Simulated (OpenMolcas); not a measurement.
# C9H18 (propylcyclohexane): a chain of runs

Wanted: a single-point energy (HF/ANO-S-MB), then the energy (CASSCF(8,8)/ANO-S-VDZ), then a single-point energy (CASPT2(8,8)/ANO-S-VDZ) of C9H18 (propylcyclohexane). 

The results are computed with OpenMolcas 26.06.

### 1 The molecule

C9H18 has 27 atoms, charge 0, and is taken as a singlet. SMILES: `CCCC1CCCCC1`. The shape is that of a GFN2-xTB optimisation. This is one conformer, not always the lowest.

Some bond lengths: C1–C2 1.524 Å, C2–C3 1.528 Å, C3–C4 1.533 Å, C4–C5 1.534 Å, C5–C6 1.526 Å, C6–C7 1.525 Å, C7–C8 1.525 Å, C4–C9 1.533 Å, C8–C9 1.526 Å, C1–H10 1.088 Å, C1–H11 1.088 Å, C1–H12 1.088 Å, C2–H13 1.091 Å, C2–H14 1.093 Å, C3–H15 1.093 Å, C3–H16 1.090 Å. Some angles: C1–C2–C3 111.5°, C2–C3–C4 113.4°, C3–C4–C5 111.6°, C3–C4–C9 113.5°, C5–C4–C9 109.0°, C4–C5–C6 112.3°, C5–C6–C7 110.4°, C6–C7–C8 110.3°, C7–C8–C9 110.5°, C4–C9–C8 112.5°.

### 2 The energy at HF/ANO-S-MB (run 1)

Contents of step1.inp:

```
&GATEWAY
  COORD
  27
  bohr
  C     -3.33020766    -5.80847009    -0.11376151
  C     -1.29850641    -4.08590913    -1.20832868
  C     -1.70612033    -1.33741587    -0.42390336
  C      0.10238536     0.51185122    -1.72945845
  C     -0.74328598     3.26121376    -1.37658989
  C     -0.36681474     4.18430717     1.32942233
  C      2.39501999     3.91891404     2.10500372
  C      3.24838252     1.17875446     1.84458057
  C      2.85240930     0.24968951    -0.85678293
  H     -5.19153120    -5.24688128    -0.78291353
  H     -3.00419211    -7.75968790    -0.67115513
  H     -3.32850690    -5.71362473     1.94018181
  H      0.54975912    -4.73516234    -0.56330846
  H     -1.32643656    -4.22060881    -3.26882935
  H     -3.64034951    -0.80177300    -0.91566679
  H     -1.52933646    -1.19481714     1.62321805
  H      0.03890946     0.08979979    -3.75961012
  H      0.36364000     4.46083080    -2.64315993
  H     -2.72783856     3.45347449    -1.91208158
  H     -1.55484776     3.09268798     2.61366131
  H     -0.94900156     6.15999694     1.46877073
  H      3.56137785     5.11361779     0.88939960
  H      2.65034089     4.55781154     4.05093030
  H      2.18537378    -0.00187083     3.15924414
  H      5.24567185     1.01534985     2.33944315
  H      3.46141134    -1.71299894    -1.01844900
  H      4.04229426     1.37093961    -2.11985697
  BASIS=ANO-S-MB
  GROUP=NoSym

&SEWARD

&SCF
  PRORBITALS=1 1
```

Command:

```bash
$ export MOLCAS_MEM=1860
$ pymolcas step1.inp > step1.log
```

The program printed:

```text
--- Start Module: gateway ---
[...]
--- Stop Module: gateway /rc=_RC_ALL_IS_WELL_ ---
--- Start Module: seward ---
[...]
      Basis functions           63
--- Stop Module: seward /rc=_RC_ALL_IS_WELL_ ---
[...]
--- Start Module: scf ---
[...]
       Convergence after   8 Iterations
[...]
::    Total SCF energy                               -350.5916617881
[...]
      Total spin, S                                     0.0000000000
[...]
      Total electronic charge=   72.000000
      Total            charge=   -0.000000
[...]
      Dipole Moment (debye):
      Origin of the operator (angstrom)=    0.0532    0.0956   -0.0198
                   X=  2.8526E-02               Y=  4.7920E-02               Z= -1.4711E-01           Total=  1.5733E-01
      Quadrupole Moment (debye*angstrom):
[...]
--- Stop Module: scf /rc=_RC_ALL_IS_WELL_ ---
[...]
```

It took 19 s on 1 thread of Intel Xeon Platinum 8175M at 2.50GHz (Skylake/Cascade Lake), shared host; peak memory 0.4 GiB.

### 3 The energy at CASSCF(8,8)/ANO-S-VDZ (RICD fitting) (run 2)

Contents of step2.inp:

```
* C9H18 CASSCF

&GATEWAY
  Coord
  27
  bohr
  C     -3.33020766    -5.80847009    -0.11376151
  C     -1.29850641    -4.08590913    -1.20832868
  C     -1.70612033    -1.33741587    -0.42390336
  C      0.10238536     0.51185122    -1.72945845
  C     -0.74328598     3.26121376    -1.37658989
  C     -0.36681474     4.18430717     1.32942233
  C      2.39501999     3.91891404     2.10500372
  C      3.24838252     1.17875446     1.84458057
  C      2.85240930     0.24968951    -0.85678293
  H     -5.19153120    -5.24688128    -0.78291353
  H     -3.00419211    -7.75968790    -0.67115513
  H     -3.32850690    -5.71362473     1.94018181
  H      0.54975912    -4.73516234    -0.56330846
  H     -1.32643656    -4.22060881    -3.26882935
  H     -3.64034951    -0.80177300    -0.91566679
  H     -1.52933646    -1.19481714     1.62321805
  H      0.03890946     0.08979979    -3.75961012
  H      0.36364000     4.46083080    -2.64315993
  H     -2.72783856     3.45347449    -1.91208158
  H     -1.55484776     3.09268798     2.61366131
  H     -0.94900156     6.15999694     1.46877073
  H      3.56137785     5.11361779     0.88939960
  H      2.65034089     4.55781154     4.05093030
  H      2.18537378    -0.00187083     3.15924414
  H      5.24567185     1.01534985     2.33944315
  H      3.46141134    -1.71299894    -1.01844900
  H      4.04229426     1.37093961    -2.11985697
  Basis
  ANO-S-MB
  Group
  NoSym

&SEWARD

&RASSCF
  FileOrb
  $CurrDir/step1.ScfOrb
  Spin
  1
  Nactel
  8 0 0
  Inactive
  32
  Ras2
  8
  OrbListing
  Nothing
>>> COPY $Project.RunFile RUNFIL1
>>> COPY $Project.RasOrb INPORB

&GATEWAY
  Coord
  27
  bohr
  C     -3.33020766    -5.80847009    -0.11376151
  C     -1.29850641    -4.08590913    -1.20832868
  C     -1.70612033    -1.33741587    -0.42390336
  C      0.10238536     0.51185122    -1.72945845
  C     -0.74328598     3.26121376    -1.37658989
  C     -0.36681474     4.18430717     1.32942233
  C      2.39501999     3.91891404     2.10500372
  C      3.24838252     1.17875446     1.84458057
  C      2.85240930     0.24968951    -0.85678293
  H     -5.19153120    -5.24688128    -0.78291353
  H     -3.00419211    -7.75968790    -0.67115513
  H     -3.32850690    -5.71362473     1.94018181
  H      0.54975912    -4.73516234    -0.56330846
  H     -1.32643656    -4.22060881    -3.26882935
  H     -3.64034951    -0.80177300    -0.91566679
  H     -1.52933646    -1.19481714     1.62321805
  H      0.03890946     0.08979979    -3.75961012
  H      0.36364000     4.46083080    -2.64315993
  H     -2.72783856     3.45347449    -1.91208158
  H     -1.55484776     3.09268798     2.61366131
  H     -0.94900156     6.15999694     1.46877073
  H      3.56137785     5.11361779     0.88939960
  H      2.65034089     4.55781154     4.05093030
  H      2.18537378    -0.00187083     3.15924414
  H      5.24567185     1.01534985     2.33944315
  H      3.46141134    -1.71299894    -1.01844900
  H      4.04229426     1.37093961    -2.11985697
  Basis
  ANO-S-VDZ
  Group
  NoSym
  RICD

&SEWARD
>>> COPY $Project.RunFile RUNFIL2

&EXPBAS

&RASSCF
  FileOrb
  $Project.ExpOrb
  Spin
  1
  Nactel
  8 0 0
  Inactive
  32
  Ras2
  8
  OrbListing
  Nothing
  OrbAppear
  Compact
```

Command:

```bash
$ export MOLCAS_MEM=1860
$ pymolcas step2.inp > step2.log
```

The program printed:

```text
[...]
      Basis functions           63
[...]
      Number of active orbitals                  8
[...]
      Spin quantum number                      0.0
[...]
      Active orbitals                            8
[...]
      Number of CSFs                          1764
[...]
      Number of root(s) required                 1
[...]
      Convergence after 20 iterations
[...]
      printout of CI-coefficients larger than  0.05 for root  1
      energy=    -350.656481
      conf/sym  11111111     Coeff  Weight
             1  22220000   0.98057 0.96152
            58  22022000  -0.06101 0.00372
            71  2ud2u0d0  -0.05444 0.00296
            90  20220200  -0.05491 0.00302
           117  02220002  -0.05089 0.00259
      Natural orbitals and occupation numbers for root  1
      sym 1:   1.982962   1.978183   1.975918   1.984808   0.021042   0.019177   0.020245   0.017665
      ************************************************************************************************************************
      *                                                    Final results                                                     *
[...]
::    RASSCF root number  1 Total energy:   -350.65648052
[...]
      Basis functions          117
[...]
      Convergence after 10 iterations
[...]
      Natural orbitals and occupation numbers for root  1
      sym 1:   1.981528   1.977609   1.975347   1.983273   0.022213   0.019854   0.021342   0.018835
      ************************************************************************************************************************
      *                                                    Final results                                                     *
[...]
::    RASSCF root number  1 Total energy:   -351.25854648
[...]
      Total electronic charge=   72.000000
      Total            charge=   -0.000000
[...]
```

It took 33 s on 1 thread of Intel Xeon Platinum 8175M at 2.50GHz (Skylake/Cascade Lake), shared host; peak memory 0.4 GiB.

### 4 The energy at CASPT2(8,8)/ANO-S-VDZ (RICD fitting, ipea shift 0.25 Eh, pt2 variant SS) (run 3)

Contents of step3.input:

```
* C9H18 CASPT2

&GATEWAY
 COORD
 27
 bohr
 C     -3.33020766    -5.80847009    -0.11376151
 C     -1.29850641    -4.08590913    -1.20832868
 C     -1.70612033    -1.33741587    -0.42390336
 C      0.10238536     0.51185122    -1.72945845
 C     -0.74328598     3.26121376    -1.37658989
 C     -0.36681474     4.18430717     1.32942233
 C      2.39501999     3.91891404     2.10500372
 C      3.24838252     1.17875446     1.84458057
 C      2.85240930     0.24968951    -0.85678293
 H     -5.19153120    -5.24688128    -0.78291353
 H     -3.00419211    -7.75968790    -0.67115513
 H     -3.32850690    -5.71362473     1.94018181
 H      0.54975912    -4.73516234    -0.56330846
 H     -1.32643656    -4.22060881    -3.26882935
 H     -3.64034951    -0.80177300    -0.91566679
 H     -1.52933646    -1.19481714     1.62321805
 H      0.03890946     0.08979979    -3.75961012
 H      0.36364000     4.46083080    -2.64315993
 H     -2.72783856     3.45347449    -1.91208158
 H     -1.55484776     3.09268798     2.61366131
 H     -0.94900156     6.15999694     1.46877073
 H      3.56137785     5.11361779     0.88939960
 H      2.65034089     4.55781154     4.05093030
 H      2.18537378    -0.00187083     3.15924414
 H      5.24567185     1.01534985     2.33944315
 H      3.46141134    -1.71299894    -1.01844900
 H      4.04229426     1.37093961    -2.11985697
 BASIS
 ANO-S-VDZ
 GROUP
 NoSym
 RICD

&SEWARD

&RASSCF
 FILEORB
 $CurrDir/step2.RasOrb
 SPIN
 1
 NACTEL
 8 0 0
 INACTIVE
 32
 RAS2
 8
 ORBLISTING
 Nothing
 ORBAPPEAR
 Compact

&CASPT2
 IMAGINARY
 0.2
```

Command:

```bash
$ export MOLCAS_MEM=1860
$ pymolcas step3.input > step3.log
```

The program printed:

```text
--- Start Module: gateway ---
[...]
--- Stop Module: gateway /rc=_RC_ALL_IS_WELL_ ---
[...]
      Basis functions          117
[...]
      Number of active orbitals                  8
[...]
      Spin quantum number                      0.0
[...]
      Active orbitals                            8
[...]
      Number of CSFs                          1764
[...]
      Number of root(s) required                 1
[...]
      Convergence after  5 iterations
[...]
      printout of CI-coefficients larger than  0.05 for root  1
      energy=    -351.258546
      conf/sym  11111111     Coeff  Weight
             1  22220000  -0.97957 0.95955
            58  22022000   0.06137 0.00377
            71  2ud2u0d0   0.05326 0.00284
            90  20220200   0.05071 0.00257
           117  02220002   0.05338 0.00285
      Natural orbitals and occupation numbers for root  1
      sym 1:   1.981529   1.977609   1.975346   1.983274   0.022214   0.019852   0.021342   0.018834
      ************************************************************************************************************************
      *                                                    Final results                                                     *
[...]
::    RASSCF root number  1 Total energy:   -351.25854648
[...]
      Total electronic charge=   72.000000
      Total            charge=   -0.000000
[...]
      Dipole Moment (debye):
      Origin of the operator (angstrom)=    0.0532    0.0956   -0.0198
                   X=  1.4274E-02               Y= -2.3022E-02               Z= -4.9966E-02           Total=  5.6836E-02
      Quadrupole Moment (debye*angstrom):
[...]
      E2 (Variational):          -0.6874658549
      Total energy:            -351.9460123344
[...]
      Reference weight:           0.78731
[...]
::    CASPT2 Root  1     Total energy:   -351.94601233
[...]
```

Wall time 27 s (1 thread of Intel Xeon Platinum 8175M at 2.50GHz (Skylake/Cascade Lake), shared host); peak memory 0.082 GiB.

### 5 Results

| quantity | value |
| --- | --- |
| run 1, HF/ANO-S-MB: total energy | -350.59166 Eh |
| run 1, HF/ANO-S-MB: dipole moment | 0.16 D |
| run 1, HF/ANO-S-MB: HOMO energy | -13.82 eV |
| run 1, HF/ANO-S-MB: LUMO energy | 10.34 eV |
| run 1, HF/ANO-S-MB: HOMO–LUMO gap | 24.15 eV |
| run 2, CASSCF(8,8)/ANO-S-VDZ: total energy | -351.25855 Eh |
| run 2, CASSCF(8,8)/ANO-S-VDZ: dipole moment (CASSCF density) | 0.06 D |
| run 3, CASPT2(8,8)/ANO-S-VDZ: total energy | -351.94601 Eh |
| run 3, CASPT2(8,8)/ANO-S-VDZ: dipole moment (CASSCF density) | 0.06 D |

In words: Mulliken charges (run 1, HF/ANO-S-MB) run from -0.66 on C1 to +0.22 on H11. Mulliken charges (run 2, CASSCF(8,8)/ANO-S-VDZ) run from -0.39 on C1 to +0.19 on H26; they depend strongly on the basis.
